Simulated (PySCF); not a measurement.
# SnH: the SCF solver's settings, part 3 of 4

PySCF 2.14.0; each run moves one setting of the base script, with the edits that it forces. The steps go on from the part before.

## (5) DIIS space 2

Variant 3 changes DIIS space: default → 2.

Contents of input.py:

```python
from pyscf import gto, scf, mcscf, mrpt

mol = gto.M(
    atom='Sn 0 0 0; H 0 0 1.503',
    basis='def2-svp',
    ecp={'Sn': 'def2-svp'},
    charge=0,
    spin=1,
    verbose=4,
)
mf = scf.ROHF(mol)
mf.diis_space = 2
mf.kernel()
mc = mcscf.CASSCF(mf, 6, 7)
mc.kernel()
mc.analyze()
mrpt.NEVPT(mc).kernel()
mf.dip_moment()
print('orbital energies (hartree):', mf.mo_energy[..., max(0, mol.nelec[1]-3):mol.nelec[0]+3].round(4))
```

Command:

```bash
OMP_NUM_THREADS=1 python input.py
```

Standard output:

```text
[... 27 set-up lines left out, the same as in an earlier log ...]
diis_space = 2
[... 8 set-up lines left out, the same as in an earlier log ...]
init E= -190.651004773246

WARN: HOMO -0.666760469413635 >= LUMO -0.666760469413624

cycle= 1 E= -213.488058949241  delta_E= -22.8  |g|=  1.3  |ddm|= 4.18
  HOMO = 0.0187579970077287  LUMO = 0.0794441549463283  gap/eV = 1.65135
cycle= 2 E= -213.845760775818  delta_E= -0.358  |g|= 0.439  |ddm|= 2.19
  HOMO = -0.0908126490420917  LUMO = 0.00658996521344068  gap/eV = 2.65046
cycle= 3 E= -213.870774579656  delta_E= -0.025  |g|= 0.0178  |ddm|= 0.295
  HOMO = -0.0998404709322376  LUMO = 0.001720464362017  gap/eV = 2.76361
cycle= 4 E= -213.871068176898  delta_E= -0.000294  |g|= 0.00546  |ddm|= 0.0614
  HOMO = -0.100911478060805  LUMO = 0.000594053160257069  gap/eV = 2.76211
cycle= 5 E= -213.871101732807  delta_E= -3.36e-05  |g|= 0.00109  |ddm|= 0.0253
  HOMO = -0.100648767746332  LUMO = 0.000768303879584487  gap/eV = 2.75970
cycle= 6 E= -213.871102250562  delta_E= -5.18e-07  |g|= 0.000282  |ddm|= 0.00322
  HOMO = -0.100710742128175  LUMO = 0.000715428067355361  gap/eV = 2.75995
cycle= 7 E= -213.871102281241  delta_E= -3.07e-08  |g|= 8.07e-05  |ddm|= 0.000472
  HOMO = -0.100706705366592  LUMO = 0.000716190982319453  gap/eV = 2.75986
cycle= 8 E= -213.87110228738  delta_E= -6.14e-09  |g|= 2.78e-05  |ddm|= 0.000323
  HOMO = -0.100710823679884  LUMO = 0.000711870444177976  gap/eV = 2.75985
cycle= 9 E= -213.87110228824  delta_E= -8.6e-10  |g|= 5.98e-06  |ddm|= 0.000144
  HOMO = -0.100709835541073  LUMO = 0.0007125453324619  gap/eV = 2.75984
Extra cycle  E= -213.871102288261  delta_E= -2.08e-11  |g|= 1.91e-06  |ddm|= 2.05e-05
converged SCF energy = -213.871102288261

******** <class 'pyscf.mcscf.mc1step.CASSCF'> ********
CAS (4e+3e, 6o), ncore = 8, nvir = 17
max_cycle_macro = 50
max_cycle_micro = 4
conv_tol = 1e-07
conv_tol_grad = None
orbital rotation max_stepsize = 0.02
orbital rotation threshold for CI restart = 0.01
augmented hessian ah_max_cycle = 30
augmented hessian ah_conv_tol = 1e-12
augmented hessian ah_linear dependence = 1e-14
augmented hessian ah_level shift = 1e-08
augmented hessian ah_start_tol = 2.5
augmented hessian ah_start_cycle = 3
augmented hessian ah_grad_trust_region = 3
kf_trust_region = 3
kf_interval = 4
ci_response_space = 4
ci_grad_trust_region = 3
with_dep4 0
natorb = False
canonicalization = True
sorting_mo_energy = False
ao2mo_level = 2
internal_rotation = False
******** <class 'pyscf.fci.direct_spin1.FCISolver'> ********
max. cycles = 50
conv_tol = 1e-08
davidson only = False
linear dependence = 1e-12
level shift = 0.001
max iter space = 12
nroots = 1
pspace_size = 400
spin = None
CASCI E = -213.879873942423  S^2 = 0.7500000
Set conv_tol_grad to 0.000316228
macro iter   1 ( 21 JK    4 micro), CASSCF E = -213.895274743640  dE = -1.54008012e-02  S^2 = 0.7500000
               |grad[o]|=0.0162  |grad[c]|=0.0209  |ddm|=0.0529  |maxRot[o]|=0.298
macro iter   2 ( 21 JK    4 micro), CASSCF E = -213.899093909790  dE = -3.81916615e-03  S^2 = 0.7500000
               |grad[o]|=0.0177  |grad[c]|=0.0111  |ddm|=0.0069  |maxRot[o]|=0.242
macro iter   3 ( 18 JK    4 micro), CASSCF E = -213.899230132668  dE = -1.36222878e-04  S^2 = 0.7500000
               |grad[o]|=0.00267  |grad[c]|=0.00128  |ddm|=0.00412  |maxRot[o]|=0.0612
macro iter   4 (  6 JK    2 micro), CASSCF E = -213.899234773693  dE = -4.64102416e-06  S^2 = 0.7500000
               |grad[o]|=0.000801  |grad[c]|=0.00224  |ddm|=0.000463  |maxRot[o]|= 0.05
macro iter   5 (  3 JK    1 micro), CASSCF E = -213.899235607889  dE = -8.34196072e-07  S^2 = 0.7500000
               |grad[o]|=0.000305  |grad[c]|=0.000521  |ddm|=0.000315  |maxRot[o]|=0.0163
macro iter   6 (  3 JK    1 micro), CASSCF E = -213.899235703038  dE = -9.51493462e-08  S^2 = 0.7500000
               |grad[o]|=0.000114  |grad[c]|=0.000172  |ddm|=0.000129  |maxRot[o]|=0.0013
1-step CASSCF converged in   6 macro ( 72 JK  16 micro) steps
CASSCF canonicalization
Density matrix diagonal elements [1.99989449 1.97822604 1.9483278  1.00007976 0.05213188 0.02134004]
CASSCF energy = -213.899235703038
CASCI E = -213.899235703038  E(CI) = -12.7771271783354  S^2 = 0.7500000
Natural occ [1.99989485 1.98267605 1.94403121 1.00007939 0.05213188 0.02118662]
Natural orbital (expansion on meta-Lowdin AOs) in CAS space
               #1        #2        #3        #4        #5
0 Sn 4s          0.00000   0.01223   0.02021   0.00000  -0.00000
0 Sn 5s         -0.00000  -0.47718  -0.84522   0.00000   0.00000
0 Sn 6s         -0.00000   0.10715  -0.02610   0.00000   0.00000
0 Sn 7s          0.00000   0.00453   0.09423  -0.00000  -0.00000
0 Sn 4px        -0.00000  -0.01216  -0.00479  -0.00000  -0.00000
0 Sn 4py        -0.02483  -0.00000   0.00000   0.09892   0.01197
0 Sn 4pz         0.00241   0.00000  -0.00000  -0.00962   0.12305
0 Sn 5px        -0.00000   0.13987  -0.12885   0.00000  -0.00000
0 Sn 5py        -0.05185  -0.00000  -0.00000  -0.04064  -0.00485
0 Sn 5pz         0.00504   0.00000   0.00000   0.00395  -0.04985
0 Sn 6px         0.00000   0.07897  -0.08186   0.00000  -0.00000
0 Sn 6py         0.00266   0.00000  -0.00000  -0.98487  -0.08845
0 Sn 6pz         0.00026   0.00000  -0.00000  -0.09579   0.90937
0 Sn 7px         0.00000   0.18364  -0.27095  -0.00000  -0.00000
0 Sn 7py        -0.00143  -0.00000   0.00000   0.00222  -0.02448
0 Sn 7pz         0.00014   0.00000  -0.00000  -0.00022  -0.25174
0 Sn 4dxy       -0.09057  -0.00000   0.00000   0.00124   0.09396
0 Sn 4dyz       -0.00000  -0.08620   0.01871  -0.00000  -0.00000
0 Sn 4dz^2      -0.93123  -0.00000   0.00000   0.01280  -0.00914
0 Sn 4dxz       -0.00000   0.03011   0.06611   0.00000   0.00000
0 Sn 4dx2-y2    -0.00000   0.00598   0.01481   0.00000   0.00000
0 Sn 5dxy       -0.03263  -0.00000   0.00000  -0.00197  -0.27058
0 Sn 5dyz       -0.00000  -0.02454   0.02700   0.00000  -0.00000
0 Sn 5dz^2      -0.33549  -0.00000   0.00000  -0.02024   0.02632
0 Sn 5dxz       -0.00000   0.00674   0.03785   0.00000  -0.00000
0 Sn 5dx2-y2     0.00000  -0.00095   0.00213   0.00000   0.00000
1 H 1s          -0.00000   0.82764  -0.38385   0.00000   0.00000
1 H 2s          -0.00000   0.02909  -0.14103  -0.00000  -0.00000
1 H 2px          0.08706   0.00000   0.00000   0.09301   0.00243
1 H 2py         -0.00847  -0.00000  -0.00000  -0.00905   0.02503
1 H 2pz          0.00000  -0.07822   0.06749  -0.00000   0.00000
               #6
0 Sn 4s         -0.01325
0 Sn 5s          0.20297
0 Sn 6s         -0.06811
0 Sn 7s          0.01591
0 Sn 4px        -0.10023
0 Sn 4py        -0.00000
0 Sn 4pz         0.00000
0 Sn 5px        -0.08266
0 Sn 5py         0.00000
0 Sn 5pz        -0.00000
0 Sn 6px        -0.24577
0 Sn 6py         0.00000
0 Sn 6pz         0.00000
0 Sn 7px        -0.67865
0 Sn 7py         0.00000
0 Sn 7pz        -0.00000
0 Sn 4dxy       -0.00000
0 Sn 4dyz       -0.20031
0 Sn 4dz^2      -0.00000
0 Sn 4dxz       -0.02619
0 Sn 4dx2-y2     0.00048
0 Sn 5dxy        0.00000
0 Sn 5dyz        0.05890
0 Sn 5dz^2       0.00000
0 Sn 5dxz        0.07269
0 Sn 5dx2-y2     0.01517
1 H 1s           0.32163
1 H 2s          -0.50079
1 H 2px         -0.00000
1 H 2py          0.00000
1 H 2pz          0.10886
<mo_coeff-mcscf|mo_coeff-hf>  1      1        0.99999952
<mo_coeff-mcscf|mo_coeff-hf>  2      2        0.99999974
<mo_coeff-mcscf|mo_coeff-hf>  3      4        0.99999801
<mo_coeff-mcscf|mo_coeff-hf>  4      3        0.99807734
<mo_coeff-mcscf|mo_coeff-hf>  5      6        0.99999999
<mo_coeff-mcscf|mo_coeff-hf>  6      7        0.99999740
<mo_coeff-mcscf|mo_coeff-hf>  7      5        0.99503278
<mo_coeff-mcscf|mo_coeff-hf>  8      8        0.99685073
<mo_coeff-mcscf|mo_coeff-hf>  9      9        0.99807727
<mo_coeff-mcscf|mo_coeff-hf>  10     10       0.99701302
<mo_coeff-mcscf|mo_coeff-hf>  11     11       0.99509031
<mo_coeff-mcscf|mo_coeff-hf>  12     12       0.99998135
<mo_coeff-mcscf|mo_coeff-hf>  13     13       0.87432761
<mo_coeff-mcscf|mo_coeff-hf>  14     14       0.68621106
<mo_coeff-mcscf|mo_coeff-hf>  14     23      -0.41279172
<mo_coeff-mcscf|mo_coeff-hf>  14     24       0.55311841
<mo_coeff-mcscf|mo_coeff-hf>  15     15       0.95320216
<mo_coeff-mcscf|mo_coeff-hf>  16     13      -0.45261251
<mo_coeff-mcscf|mo_coeff-hf>  16     17       0.84752524
<mo_coeff-mcscf|mo_coeff-hf>  17     16       0.93478435
<mo_coeff-mcscf|mo_coeff-hf>  18     18       0.99999506
<mo_coeff-mcscf|mo_coeff-hf>  19     19       0.90433700
<mo_coeff-mcscf|mo_coeff-hf>  20     14       0.50423048
<mo_coeff-mcscf|mo_coeff-hf>  20     21       0.44941378
<mo_coeff-mcscf|mo_coeff-hf>  20     23       0.59867351
<mo_coeff-mcscf|mo_coeff-hf>  21     20       0.99997995
<mo_coeff-mcscf|mo_coeff-hf>  22     22       0.99999999
<mo_coeff-mcscf|mo_coeff-hf>  23     21       0.88691707
<mo_coeff-mcscf|mo_coeff-hf>  24     23       0.55474508
<mo_coeff-mcscf|mo_coeff-hf>  24     24       0.78188793
<mo_coeff-mcscf|mo_coeff-hf>  25     25       0.99996590
<mo_coeff-mcscf|mo_coeff-hf>  26     26       0.99999974
<mo_coeff-mcscf|mo_coeff-hf>  27     27       0.99954455
<mo_coeff-mcscf|mo_coeff-hf>  28     28       0.99999890
<mo_coeff-mcscf|mo_coeff-hf>  29     29       1.00000000
<mo_coeff-mcscf|mo_coeff-hf>  30     30       0.99999905
<mo_coeff-mcscf|mo_coeff-hf>  31     31       0.99999998
** Largest CI components **
  [alpha occ-orbitals] [beta occ-orbitals]            CI coefficient
  [0 1 2 3]            [0 1 2]                         0.981157357287
  [0 1 3 4]            [0 1 4]                         0.126549703045
 ** Mulliken pop on meta-lowdin orthogonal AOs  **
 ** Mulliken pop  **
pop of  0 Sn 4s           1.79177
pop of  0 Sn 5s           1.85597
pop of  0 Sn 6s           0.09938
pop of  0 Sn 7s           0.14744
pop of  0 Sn 4px          0.02538
pop of  0 Sn 4py          0.40229
pop of  0 Sn 4pz          0.39240
pop of  0 Sn 5px          1.84774
pop of  0 Sn 5py          1.60888
pop of  0 Sn 5pz          1.60830
pop of  0 Sn 6px          0.15898
pop of  0 Sn 6py          0.97058
pop of  0 Sn 6pz          0.05241
pop of  0 Sn 7px          0.28860
pop of  0 Sn 7py          0.00020
pop of  0 Sn 7pz          0.00351
pop of  0 Sn 4dxy         1.75889
pop of  0 Sn 4dyz         1.77468
pop of  0 Sn 4dz^2        1.75672
pop of  0 Sn 4dxz         1.76011
pop of  0 Sn 4dx2-y2      1.99881
pop of  0 Sn 5dxy         0.23018
pop of  0 Sn 5dyz         0.14454
pop of  0 Sn 5dz^2        0.22844
pop of  0 Sn 5dxz         0.24001
pop of  0 Sn 5dx2-y2      0.00120
pop of  1 H 1s            1.71850
pop of  1 H 2s            0.05091
pop of  1 H 2px           0.02399
pop of  1 H 2py           0.01531
pop of  1 H 2pz           0.04388
 ** Mulliken atomic charges  **
charge of    0Sn =      0.85259
charge of    1H =     -0.85259
Mulliken spin population analysis on meta-Lowdin AOs:
 ** Mulliken pop on meta-lowdin orthogonal AOs  **
 ** Mulliken pop  **
pop of  0 Sn 4s           0.00002
pop of  0 Sn 5s           0.01084
pop of  0 Sn 6s           0.00041
pop of  0 Sn 7s          -0.00004
pop of  0 Sn 4px         -0.00007
pop of  0 Sn 4py          0.00977
pop of  0 Sn 4pz          0.00009
pop of  0 Sn 5px          0.00044
pop of  0 Sn 5py          0.00165
pop of  0 Sn 5pz          0.00002
pop of  0 Sn 6px          0.00077
pop of  0 Sn 6py          0.96795
pop of  0 Sn 6pz          0.00916
pop of  0 Sn 7px          0.00375
pop of  0 Sn 7py          0.00000
pop of  0 Sn 7pz          0.00000
pop of  0 Sn 4dxy         0.00000
pop of  0 Sn 4dyz        -0.00091
pop of  0 Sn 4dz^2        0.00019
pop of  0 Sn 4dxz         0.00009
pop of  0 Sn 4dx2-y2     -0.00000
pop of  0 Sn 5dxy         0.00000
pop of  0 Sn 5dyz         0.00005
pop of  0 Sn 5dz^2        0.00041
pop of  0 Sn 5dxz        -0.00009
pop of  0 Sn 5dx2-y2      0.00000
pop of  1 H 1s           -0.01309
pop of  1 H 2s           -0.00047
pop of  1 H 2px           0.00863
pop of  1 H 2py           0.00008
pop of  1 H 2pz           0.00035
 ** Mulliken atomic charges  **
charge of    0Sn =     20.99550
charge of    1H =      1.00450
spop of 0 Sn 4s         0.00002
spop of 0 Sn 5s         0.01084
spop of 0 Sn 6s         0.00041
spop of 0 Sn 7s        -0.00004
spop of 0 Sn 4px       -0.00007
spop of 0 Sn 4py        0.00977
spop of 0 Sn 4pz        0.00009
spop of 0 Sn 5px        0.00044
spop of 0 Sn 5py        0.00165
spop of 0 Sn 5pz        0.00002
spop of 0 Sn 6px        0.00077
spop of 0 Sn 6py        0.96795
spop of 0 Sn 6pz        0.00916
spop of 0 Sn 7px        0.00375
spop of 0 Sn 7py        0.00000
spop of 0 Sn 7pz        0.00000
spop of 0 Sn 4dxy       0.00000
spop of 0 Sn 4dyz      -0.00091
spop of 0 Sn 4dz^2      0.00019
spop of 0 Sn 4dxz       0.00009
spop of 0 Sn 4dx2-y2   -0.00000
spop of 0 Sn 5dxy       0.00000
spop of 0 Sn 5dyz       0.00005
spop of 0 Sn 5dz^2      0.00041
spop of 0 Sn 5dxz      -0.00009
spop of 0 Sn 5dx2-y2    0.00000
spop of 1 H 1s         -0.01309
spop of 1 H 2s         -0.00047
spop of 1 H 2px         0.00863
spop of 1 H 2py         0.00008
spop of 1 H 2pz         0.00035
Mulliken atomic spins:
spin of  0Sn =      1.00450
spin of  1H =     -0.00450

******** <class 'pyscf.mrpt.nevpt2.NEVPT'> ********
NEVPT2 (4e+3e, 6o), ncore = 8, nvir = 17
root = 0
Natural occ [1.99989485 1.98267605 1.94403121 1.00007939 0.05213188 0.02118662]
Natural orbital (expansion on meta-Lowdin AOs) in CAS space
               #1        #2        #3        #4        #5
0 Sn 4s          0.00000   0.01223   0.02021   0.00000  -0.00000
0 Sn 5s         -0.00000  -0.47718  -0.84522   0.00000   0.00000
0 Sn 6s         -0.00000   0.10715  -0.02610   0.00000   0.00000
0 Sn 7s          0.00000   0.00453   0.09423  -0.00000  -0.00000
0 Sn 4px        -0.00000  -0.01216  -0.00479  -0.00000  -0.00000
0 Sn 4py        -0.02483  -0.00000   0.00000   0.09892   0.01197
0 Sn 4pz         0.00241   0.00000  -0.00000  -0.00962   0.12305
0 Sn 5px        -0.00000   0.13987  -0.12885   0.00000  -0.00000
0 Sn 5py        -0.05185  -0.00000  -0.00000  -0.04064  -0.00485
0 Sn 5pz         0.00504   0.00000   0.00000   0.00395  -0.04985
0 Sn 6px         0.00000   0.07897  -0.08186   0.00000  -0.00000
0 Sn 6py         0.00266   0.00000  -0.00000  -0.98487  -0.08845
0 Sn 6pz         0.00026   0.00000  -0.00000  -0.09579   0.90937
0 Sn 7px         0.00000   0.18364  -0.27095  -0.00000  -0.00000
0 Sn 7py        -0.00143  -0.00000   0.00000   0.00222  -0.02448
0 Sn 7pz         0.00014   0.00000  -0.00000  -0.00022  -0.25174
0 Sn 4dxy       -0.09057  -0.00000   0.00000   0.00124   0.09396
0 Sn 4dyz       -0.00000  -0.08620   0.01871  -0.00000  -0.00000
0 Sn 4dz^2      -0.93123  -0.00000   0.00000   0.01280  -0.00914
0 Sn 4dxz       -0.00000   0.03011   0.06611   0.00000   0.00000
0 Sn 4dx2-y2    -0.00000   0.00598   0.01481   0.00000   0.00000
0 Sn 5dxy       -0.03263  -0.00000   0.00000  -0.00197  -0.27058
0 Sn 5dyz       -0.00000  -0.02454   0.02700   0.00000  -0.00000
0 Sn 5dz^2      -0.33549  -0.00000   0.00000  -0.02024   0.02632
0 Sn 5dxz       -0.00000   0.00674   0.03785   0.00000  -0.00000
0 Sn 5dx2-y2     0.00000  -0.00095   0.00213   0.00000   0.00000
1 H 1s          -0.00000   0.82764  -0.38385   0.00000   0.00000
1 H 2s          -0.00000   0.02909  -0.14103  -0.00000  -0.00000
1 H 2px          0.08706   0.00000   0.00000   0.09301   0.00243
1 H 2py         -0.00847  -0.00000  -0.00000  -0.00905   0.02503
1 H 2pz          0.00000  -0.07822   0.06749  -0.00000   0.00000
               #6
0 Sn 4s         -0.01325
0 Sn 5s          0.20297
0 Sn 6s         -0.06811
0 Sn 7s          0.01591
0 Sn 4px        -0.10023
0 Sn 4py        -0.00000
0 Sn 4pz         0.00000
0 Sn 5px        -0.08266
0 Sn 5py         0.00000
0 Sn 5pz        -0.00000
0 Sn 6px        -0.24577
0 Sn 6py         0.00000
0 Sn 6pz         0.00000
0 Sn 7px        -0.67865
0 Sn 7py         0.00000
0 Sn 7pz        -0.00000
0 Sn 4dxy       -0.00000
0 Sn 4dyz       -0.20031
0 Sn 4dz^2      -0.00000
0 Sn 4dxz       -0.02619
0 Sn 4dx2-y2     0.00048
0 Sn 5dxy        0.00000
0 Sn 5dyz        0.05890
0 Sn 5dz^2       0.00000
0 Sn 5dxz        0.07269
0 Sn 5dx2-y2     0.01517
1 H 1s           0.32163
1 H 2s          -0.50079
1 H 2px         -0.00000
1 H 2py          0.00000
1 H 2pz          0.10886
<CAS-nat-orb|mo-hf>  9      9        0.99807708
<CAS-nat-orb|mo-hf>  10     10       0.94021130
<CAS-nat-orb|mo-hf>  11     11       0.93840501
<CAS-nat-orb|mo-hf>  12     12       0.99998116
<CAS-nat-orb|mo-hf>  13     13       0.87432761
<CAS-nat-orb|mo-hf>  14     14       0.68615693
<CAS-nat-orb|mo-hf>  14     23      -0.41278846
<CAS-nat-orb|mo-hf>  14     24       0.55318190
Sr    (-1)',   E = -0.01700879470167
Si    (+1)',   E = -0.00076260938378
Sijrs (0)  ,   E = -0.01611402100310
Sijr  (+1) ,   E = -0.00464988874663
Srsi  (-1) ,   E = -0.01144499675406
Srs   (-2) ,   E = -0.01876064151960
Sij   (+2) ,   E = -0.00048763795695
Sir   (0)' ,   E = -0.00592479827217
Nevpt2 Energy = -0.075153388337961
Dipole moment(X, Y, Z, Debye): -0.00000, -0.00000,  0.68414
orbital energies (hartree): [-1.2953e+00 -6.1490e-01 -3.4580e-01 -1.0070e-01  7.0000e-04  1.6730e-01
  2.6700e-01]
```

Run time: 1.7 s. Hardware: 1 thread of Arm Neoverse V2, shared host.

Outcome: E(SCF) = -213.871102 Eh (no change), 9 cycles, E(CAS) − E(SCF) = -0.02813 Eh, NEVPT2 = -0.07515 Eh, μ = 0.68 D (of the SCF density).

Natural occupations of the active orbitals: 2.00, 1.98, 1.94, 1.00, 0.05, 0.02. All lie within 0.1 of a whole number.

[end of part 3 of 4]
